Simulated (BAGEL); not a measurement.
# singlet [CH4AlO2]+, step by step

Aim: a single-point energy (singlet [CH4AlO2]+, HF/def2-SV(P)), then a single-point energy (doublet CH4AlO2, NEVPT2(3,3)/def2-SV(P)), then a single-point energy (doublet CH4AlO2, CASPT2(3,3)/def2-SV(P)) of CH4AlO2. 

The results are computed with BAGEL 1.2.2.

**1. Starting point**

[CH4AlO2]+ has 8 atoms, charge +1, and is taken as a singlet. As SMILES of the parent species, `C[O][Al][OH]`. The O4–H8 distance was set to 1.530 Å, away from the relaxed value. That shape belongs to the parent species and isn't relaxed for this state. At this shape a bond of the SMILES string is far longer than usual.

Bond lengths: C1–O2 1.394 Å, O2–Al3 1.683 Å, Al3–O4 1.701 Å, C1–H5 1.097 Å, C1–H6 1.095 Å, C1–H7 1.095 Å. Angles: C1–O2–Al3 139.7°, O2–Al3–O4 116.5°, O2–C1–H5 112.7°, O2–C1–H6 110.1°, O2–C1–H7 110.0°, H5–C1–H6 108.0°, H5–C1–H7 108.0°, H6–C1–H7 107.9°. A long bond or contact: O4–H8 1.530 Å.

**2. The energy at HF/def2-SV(P) (density fitting with svp-jkfit) (run 1)**

File job.json:

```json
{ "bagel": [

{
  "title": "molecule",
  "basis": "def2-sv_p_.json",
  "df_basis": "svp-jkfit",
  "angstrom": true,
  "geometry": [
    { "atom": "C", "xyz": [    0.319339,    1.938330,   -0.700078 ] },
    { "atom": "O", "xyz": [   -0.009161,    0.854930,    0.114122 ] },
    { "atom": "Al", "xyz": [   -0.035961,   -0.827170,    0.062822 ] },
    { "atom": "O", "xyz": [   -0.575261,   -1.619470,    1.467722 ] },
    { "atom": "H", "xyz": [    0.687839,    1.630730,   -1.686078 ] },
    { "atom": "H", "xyz": [   -0.558761,    2.574830,   -0.850978 ] },
    { "atom": "H", "xyz": [    1.096639,    2.543930,   -0.222678 ] },
    { "atom": "H", "xyz": [   -0.646300,   -3.146000,    1.548200 ] }
  ]
},
{ "title": "hf", "charge": 1 },
{ "title": "print", "file": "orbitals.molden", "orbitals": true }

]}
```

The basis set def2-SV(P) is read from a file made from the Basis Set Exchange's data (not shown).

Launch:

```
$ BAGEL_NUM_THREADS=1 BAGEL job.json > job.out
```

Log:

```text
* using 1 threads per process

  ===============================================================
  ===============================================================

  *** Geometry ***

  { "atom" : "C", "xyz" : [      0.603463,      3.662913,     -1.322956 ] },
  { "atom" : "O", "xyz" : [     -0.017312,      1.615584,      0.215659 ] },
  { "atom" : "Al", "xyz" : [     -0.067956,     -1.563125,      0.118716 ] },
  { "atom" : "O", "xyz" : [     -1.087086,     -3.060355,      2.773593 ] },
  { "atom" : "H", "xyz" : [      1.299827,      3.081633,     -3.186226 ] },
  { "atom" : "H", "xyz" : [     -1.055905,      4.865724,     -1.608115 ] },
  { "atom" : "H", "xyz" : [      2.072347,      4.807331,     -0.420800 ] },
  { "atom" : "H", "xyz" : [     -1.221330,     -5.945078,      2.925674 ] },

  Number of auxiliary basis functions:      429

  Since a DF basis is specified, we compute 2- and 3-index integrals:
    o Being stored without compression. Storage requirement is 0.016 GB

  Number of basis functions:       68
  Number of electrons      :       39

    * METHOD: MOLECULE                             0.16

  *** RHF ***

  === Nuclear Repulsion ===
   146.8049897371

      * DIIS with orbital gradients will be used.

  === RHF iteration (def2-sv_p_.json) ===
      0       -430.90963608          0.02916721           0.04
      1       -430.94945044          0.03048352           0.04
      2       -431.24189250          0.00306274           0.03
      3       -431.24503788          0.00156871           0.03
      4       -431.24617126          0.00041254           0.04
      5       -431.24631766          0.00015497           0.03
      6       -431.24634747          0.00007365           0.03
      7       -431.24635542          0.00001886           0.04
      8       -431.24635601          0.00000852           0.03
      9       -431.24635612          0.00000467           0.03
     10       -431.24635613          0.00000146           0.04
     11       -431.24635613          0.00000052           0.03
     12       -431.24635613          0.00000028           0.03
     13       -431.24635613          0.00000015           0.04
     14       -431.24635613          0.00000007           0.03
     15       -431.24635613          0.00000003           0.03
     16       -431.24635613          0.00000002           0.04
     17       -431.24635613          0.00000001           0.03
    * SCF iteration converged.

    * Permanent dipole moment:
           (   -0.576928,     2.607238,     1.757078) a.u.

    * METHOD: HF                                   0.74

    * METHOD: PRINT                                0.01

  ===============================================================
```

It took 1.1 s on 1 thread of Arm Neoverse V1, shared host; peak memory 0.15 GiB.

**3. Doublet neutral CH4AlO2: the energy at NEVPT2(3,3)/def2-SV(P) (density fitting with svp-jkfit) (run 2)**

File input.json:

```json
{ "bagel": [

{
  "title": "molecule",
  "basis": "def2-sv_p_.json",
  "df_basis": "svp-jkfit",
  "angstrom": true,
  "geometry": [
    { "atom": "C", "xyz": [       0.319339,       1.938330,      -0.700078 ] },
    { "atom": "O", "xyz": [      -0.009161,       0.854930,       0.114122 ] },
    { "atom": "Al", "xyz": [      -0.035961,      -0.827170,       0.062822 ] },
    { "atom": "O", "xyz": [      -0.575261,      -1.619470,       1.467722 ] },
    { "atom": "H", "xyz": [       0.687839,       1.630730,      -1.686078 ] },
    { "atom": "H", "xyz": [      -0.558761,       2.574830,      -0.850978 ] },
    { "atom": "H", "xyz": [       1.096639,       2.543930,      -0.222678 ] },
    { "atom": "H", "xyz": [      -0.646300,      -3.146000,       1.548200 ] }
  ]
},

{
  "title": "hf",
  "charge": 1
},

{
  "title": "casscf",
  "nstate": 1,
  "nact": 3,
  "nclosed": 18,
  "nspin": 1,
  "active": [15, 20, 21],
  "maxiter": 200,
  "natocc": true
},

{
  "title": "nevpt2",
  "nstate": 1,
  "nact": 3,
  "nclosed": 18,
  "nspin": 1,
  "active": [15, 20, 21],
  "maxiter": 200,
  "natocc": true,
  "ncore": 8
},

{
  "title": "print",
  "file": "orbitals.molden",
  "orbitals": true
}

]}
```

The basis set def2-SV(P) is read from a file made from the Basis Set Exchange's data (not shown).

Launch:

```
$ BAGEL_NUM_THREADS=1 BAGEL input.json > input.out
```

Log:

```text
* using 1 threads per process

  ===============================================================
  ===============================================================

  *** Geometry ***

  { "atom" : "C", "xyz" : [      0.603463,      3.662913,     -1.322956 ] },
  { "atom" : "O", "xyz" : [     -0.017312,      1.615584,      0.215659 ] },
  { "atom" : "Al", "xyz" : [     -0.067956,     -1.563125,      0.118716 ] },
  { "atom" : "O", "xyz" : [     -1.087086,     -3.060355,      2.773593 ] },
  { "atom" : "H", "xyz" : [      1.299827,      3.081633,     -3.186226 ] },
  { "atom" : "H", "xyz" : [     -1.055905,      4.865724,     -1.608115 ] },
  { "atom" : "H", "xyz" : [      2.072347,      4.807331,     -0.420800 ] },
  { "atom" : "H", "xyz" : [     -1.221330,     -5.945078,      2.925674 ] },

  Number of auxiliary basis functions:      429

  Since a DF basis is specified, we compute 2- and 3-index integrals:
    o Being stored without compression. Storage requirement is 0.016 GB

  Number of basis functions:       68
  Number of electrons      :       39

    * METHOD: MOLECULE                             0.16

  *** RHF ***

  === Nuclear Repulsion ===
   146.8049897371

      * DIIS with orbital gradients will be used.

  === RHF iteration (def2-sv_p_.json) ===
      0       -430.90963608          0.02916721           0.04
      1       -430.94945044          0.03048352           0.03
      2       -431.24189250          0.00306274           0.03
      3       -431.24503788          0.00156871           0.03
      4       -431.24617126          0.00041254           0.03
      5       -431.24631766          0.00015497           0.03
      6       -431.24634747          0.00007365           0.03
      7       -431.24635542          0.00001886           0.03
      8       -431.24635601          0.00000852           0.03
      9       -431.24635612          0.00000467           0.03
     10       -431.24635613          0.00000146           0.03
     11       -431.24635613          0.00000052           0.03
     12       -431.24635613          0.00000028           0.03
     13       -431.24635613          0.00000015           0.03
     14       -431.24635613          0.00000007           0.03
     15       -431.24635613          0.00000003           0.03
     16       -431.24635613          0.00000002           0.03
     17       -431.24635613          0.00000001           0.03
    * SCF iteration converged.

    * Permanent dipole moment:
           (   -0.576928,     2.607238,     1.757078) a.u.

    * METHOD: HF                                   0.72

  ---------------------------
      CASSCF calculation
  ---------------------------

    ==== Active orbitals : =====
         Orbital 15
         Orbital 20
         Orbital 21
    ============================

    * nstate   :      1
    * nclosed  :     18
    * nact     :      3
    * nvirt    :     47
  === CASSCF iteration (def2-sv_p_.json) ===

    * Using the second-order algorithm

      0  0      -431.51573894     1.21e-02      0.02

      1  0      -431.57180889     3.67e-03      0.21

      2  0      -431.58424376     1.93e-03      0.21

      3  0      -431.58513079     5.99e-04      0.22

      4  0      -431.58520757     2.28e-04      0.21

      5  0      -431.58521675     8.28e-05      0.22

      6  0      -431.58521788     2.97e-05      0.21

      7  0      -431.58521803     1.06e-05      0.22

      8  0      -431.58521804     3.75e-06      0.22

      9  0      -431.58521805     1.33e-06      0.22

     10  0      -431.58521805     4.70e-07      0.22

     11  0      -431.58521805     1.66e-07      0.20

     12  0      -431.58521805     5.88e-08      0.19

     13  0      -431.58521805     2.08e-08      0.18

     14  0      -431.58521805     7.35e-09      0.17

    * Second-order optimization converged. *

     guess   0:   closed 1..                  open .1.

  === FCI iteration ===

      0  0      -431.52701916     6.84e-02      0.00
      1  0      -431.58228433     1.33e-02      0.00
      2  0      -431.58520673     7.73e-04      0.00
      3  0      -431.58521787     7.06e-05      0.00
      4  0      -431.58521803     2.55e-05      0.00
      5  0      -431.58521805     9.24e-07      0.00
      6  0      -431.58521805     3.89e-08      0.00
      7  0 *    -431.58521805     8.02e-16      0.00

     * ci vector, state   0, <S^2> = 0.7500
       2a.    -0.9615831230
       .a2    -0.2730346977

    * METHOD: CASSCF                               3.00

    * freezing 8 orbitals

  === DF-NEVPT2 calculation ===

    * 3-index integral transformation done
    * assembly done

      NEVPT2 correlation energy:   -0.5043200529      0.10

          (+0)     -0.4095629781
          (+0)'    -0.0282741000
          (+1)     -0.0168001995
          (+1)'    -0.0009262677
          (+2)     -0.0006503410
          (-1)     -0.0445233212
          (-1)'    -0.0006975750
          (-2)     -0.0028852704

      NEVPT2 total energy:       -432.0895380999

    * METHOD: NEVPT2                               0.18

    * METHOD: PRINT                                0.01

  ===============================================================
```

It took 4.2 s on 1 thread of Arm Neoverse V1, shared host; peak memory 0.15 GiB.

**4. Doublet neutral CH4AlO2: the energy at CASPT2(3,3)/def2-SV(P) (density fitting with svp-jkfit) (run 3)**

input.json, as its differences from that of step 3:

```diff
@@ -19,6 +19,3 @@
 
-{
-  "title": "hf",
-  "charge": 1
-},
+{ "title": "hf", "charge": 1 },
 
@@ -29,2 +26,3 @@
   "nclosed": 18,
+  "charge": 0,
   "nspin": 1,
@@ -35,19 +33,5 @@
 
-{
-  "title": "nevpt2",
-  "nstate": 1,
-  "nact": 3,
-  "nclosed": 18,
-  "nspin": 1,
-  "active": [15, 20, 21],
-  "maxiter": 200,
-  "natocc": true,
-  "ncore": 8
-},
+{ "title": "print", "file": "orbitals.molden", "orbitals": true },
 
-{
-  "title": "print",
-  "file": "orbitals.molden",
-  "orbitals": true
-}
+{ "title": "smith", "method": "caspt2", "ms": true, "xms": true, "sssr": true, "shift": 0.2, "shift_imag": true, "ncore": 8 }
```

The basis set def2-SV(P) is read from a file made from the Basis Set Exchange's data (not shown).

Launch:

```
$ BAGEL_NUM_THREADS=1 BAGEL input.json > input.out
```

Log:

```text
* using 1 threads per process

  ===============================================================
  ===============================================================

  *** Geometry ***

  { "atom" : "C", "xyz" : [      0.603463,      3.662913,     -1.322956 ] },
  { "atom" : "O", "xyz" : [     -0.017312,      1.615584,      0.215659 ] },
  { "atom" : "Al", "xyz" : [     -0.067956,     -1.563125,      0.118716 ] },
  { "atom" : "O", "xyz" : [     -1.087086,     -3.060355,      2.773593 ] },
  { "atom" : "H", "xyz" : [      1.299827,      3.081633,     -3.186226 ] },
  { "atom" : "H", "xyz" : [     -1.055905,      4.865724,     -1.608115 ] },
  { "atom" : "H", "xyz" : [      2.072347,      4.807331,     -0.420800 ] },
  { "atom" : "H", "xyz" : [     -1.221330,     -5.945078,      2.925674 ] },

  Number of auxiliary basis functions:      429

  Since a DF basis is specified, we compute 2- and 3-index integrals:
    o Being stored without compression. Storage requirement is 0.016 GB

  Number of basis functions:       68
  Number of electrons      :       39

    * METHOD: MOLECULE                             0.16

  *** RHF ***

  === Nuclear Repulsion ===
   146.8049897371

      * DIIS with orbital gradients will be used.

  === RHF iteration (def2-sv_p_.json) ===
      0       -430.90963608          0.02916721           0.03
      1       -430.94945044          0.03048352           0.03
      2       -431.24189250          0.00306274           0.03
      3       -431.24503788          0.00156871           0.03
      4       -431.24617126          0.00041254           0.03
      5       -431.24631766          0.00015497           0.03
      6       -431.24634747          0.00007365           0.03
      7       -431.24635542          0.00001886           0.03
      8       -431.24635601          0.00000852           0.03
      9       -431.24635612          0.00000467           0.03
     10       -431.24635613          0.00000146           0.03
     11       -431.24635613          0.00000052           0.03
     12       -431.24635613          0.00000028           0.03
     13       -431.24635613          0.00000015           0.03
     14       -431.24635613          0.00000007           0.03
     15       -431.24635613          0.00000003           0.03
     16       -431.24635613          0.00000002           0.03
     17       -431.24635613          0.00000001           0.03
    * SCF iteration converged.

    * Permanent dipole moment:
           (   -0.576928,     2.607238,     1.757078) a.u.

    * METHOD: HF                                   0.71

  ---------------------------
      CASSCF calculation
  ---------------------------

    ==== Active orbitals : =====
         Orbital 15
         Orbital 20
         Orbital 21
    ============================

    * nstate   :      1
    * nclosed  :     18
    * nact     :      3
    * nvirt    :     47
  === CASSCF iteration (def2-sv_p_.json) ===

    * Using the second-order algorithm

      0  0      -431.51573894     1.21e-02      0.02

      1  0      -431.57180889     3.67e-03      0.20

      2  0      -431.58424376     1.93e-03      0.20

      3  0      -431.58513079     5.99e-04      0.22

      4  0      -431.58520757     2.28e-04      0.21

      5  0      -431.58521675     8.28e-05      0.22

      6  0      -431.58521788     2.97e-05      0.21

      7  0      -431.58521803     1.06e-05      0.21

      8  0      -431.58521804     3.75e-06      0.21

      9  0      -431.58521805     1.33e-06      0.21

     10  0      -431.58521805     4.70e-07      0.21

     11  0      -431.58521805     1.66e-07      0.21

     12  0      -431.58521805     5.88e-08      0.19

     13  0      -431.58521805     2.08e-08      0.18

     14  0      -431.58521805     7.35e-09      0.17

    * Second-order optimization converged. *

     guess   0:   closed 1..                  open .1.

  === FCI iteration ===

      0  0      -431.52701916     6.84e-02      0.00
      1  0      -431.58228433     1.33e-02      0.00
      2  0      -431.58520673     7.73e-04      0.00
      3  0      -431.58521787     7.06e-05      0.00
      4  0      -431.58521803     2.55e-05      0.00
      5  0      -431.58521805     9.24e-07      0.00
      6  0      -431.58521805     3.89e-08      0.00
      7  0 *    -431.58521805     8.02e-16      0.00

     * ci vector, state   0, <S^2> = 0.7500
       2a.    -0.9615831230
       .a2    -0.2730346977

    * METHOD: CASSCF                               2.97

    * METHOD: PRINT                                0.01

  === SMITH program ===

    * freezing 8 orbitals

    * Approximate memory requirement for SMITH calulation per MPI process:
      o Storage requirement for T-amplitude, lambda, and residual is 0.01 GB
      o Storage requirement for MO integrals is 0.00 GB
    * Calculating and saving rdm4f

    * Zeroth order energy : state  0       -0.9900937200

    * CASPT2 iteration is performed using orthogonal basis

      -------------------------------------------  CASPT2 iteration  ---------------------------------------------------
       #      aibj      arbs      arbi      airj      risj      airs      arst      rist         Etot      error   time
      ------------------------------------------------------------------------------------------------------------------

       0  -0.40828  -0.00349  -0.04601  -0.01779  -0.00084  -0.02694  -0.00079  -0.00103   -0.5051755  0.0013977   0.05
       1  -0.40836  -0.00351  -0.04611  -0.01784  -0.00087  -0.02720  -0.00081  -0.00107   -0.5057742  0.0001628   0.04
       2  -0.40836  -0.00351  -0.04610  -0.01784  -0.00088  -0.02721  -0.00081  -0.00107   -0.5057851  0.0000296   0.04
       3  -0.40836  -0.00351  -0.04610  -0.01784  -0.00088  -0.02721  -0.00082  -0.00107   -0.5057854  0.0000045   0.04
       4  -0.40836  -0.00351  -0.04610  -0.01784  -0.00088  -0.02721  -0.00082  -0.00107   -0.5057854  0.0000008   0.04

      ------------------------------------------------------------------------------------------------------------------

    * CASPT2 energy : state  0     -432.0933271334
        w/o shift correction       -432.0910034265
        reference weight              0.8679415125

    * METHOD: SMITH                                0.36

  ===============================================================
```

Run time: 4.5 s. Hardware: 1 thread of Arm Neoverse V1, shared host; peak memory 0.15 GiB.

**5. What came out**

| quantity | value |
| --- | --- |
| run 1, HF/def2-SV(P): total energy | -431.24636 Eh |
| run 1, HF/def2-SV(P): HOMO energy | -17.16 eV |
| run 1, HF/def2-SV(P): LUMO energy | -7.05 eV |
| run 1, HF/def2-SV(P): HOMO–LUMO gap | 10.11 eV |
| doublet neutral CH4AlO2, run 2: total energy | -432.08954 Eh |
| doublet neutral CH4AlO2, run 3: total energy | -432.09333 Eh |
